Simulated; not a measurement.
# YF3: the cost of one run

Program: an electronic-structure code. Level of theory: DFT r2SCAN, scalar-relativistic, plane waves, PAW. These are calculated values, not measurements.

## (1) The starting structure

The structure is trigonal, space group R-3c (No. 167). The conventional cell has a = 5.369 Å, b = 5.369 Å, c = 13.554 Å, α = 90.00°, β = 90.00°, γ = 120.00°. Y (site symmetry -3) has 6 F at 1.96 Å as nearest neighbours. F (site symmetry 2) has 2 Y at 1.96 Å as nearest neighbours.

Structure file:

```cif
data_structure
_symmetry_space_group_name_H-M 'R-3c:H'
_symmetry_Int_Tables_number 167
_cell_length_a 5.3695
_cell_length_b 5.3695
_cell_length_c 13.5543
_cell_angle_alpha 90.000
_cell_angle_beta 90.000
_cell_angle_gamma 120.000
_cell_volume 338.43
loop_
_atom_site_label
_atom_site_type_symbol
_atom_site_symmetry_multiplicity
_atom_site_Wyckoff_symbol
_atom_site_fract_x
_atom_site_fract_y
_atom_site_fract_z
_atom_site_occupancy
Y1 Y 6 b 0.33333 0.66667 0.16667 1
F1 F 18 e 0.09417 0.33333 0.08333 1
```

This is candidate A: AlF3 type (R-3c, No. 167).

(A quick probe on a coarse mesh, which set the mesh and smearing, is not shown.)

## (3) A loose first relaxation (candidate A)

File input.yaml:

```yaml
crystal:
  lattice:
    - [2.6847417477, 1.5500363707, 4.5181084768]
    - [-2.6847417477, 1.5500363707, 4.5181084768]
    - [0.0, -3.1000727415, 4.5181084768]
  atoms:
    - { symbol: "Y", position: [0.5, 0.5, 0.5] }
    - { symbol: "Y", position: [0.0, 0.0, 0.0] }
    - { symbol: F, position: [0.1775, 0.3225, 0.75] }
    - { symbol: F, position: [0.75, 0.1775, 0.3225] }
    - { symbol: F, position: [0.3225, 0.75, 0.1775] }
    - { symbol: F, position: [0.8225, 0.6775, 0.25] }
    - { symbol: F, position: [0.25, 0.8225, 0.6775] }
    - { symbol: F, position: [0.6775, 0.25, 0.8225] }
basis:
  ecutwfc: 500
kpoints:
  mp_grid: { grid: [6, 6, 6] }
hamiltonian:
  xc: r2scan
scf:
  occupations: { method: gaussian, width: 0.1 }
  lower_state_search: "off"
output:
  forces: true
  stress: true
  eigenvalues: true
relax:
  adjacent_minimum: "off"
  f_tol: 0.04
  max_steps: 70
  cell: { stress_tol: 0.4 }
```

Command:

```sh
$ dft run input.yaml --threads 1 --pin off --max-ram 3072MiB --backend cpu --events-out ev --progress --plain --runs-dir out
```

What time and memory should one allow on 1 thread of Intel Xeon 6975P-C (Granite Rapids), shared host?

About 3.2 min, with a peak of 0.96 GiB.
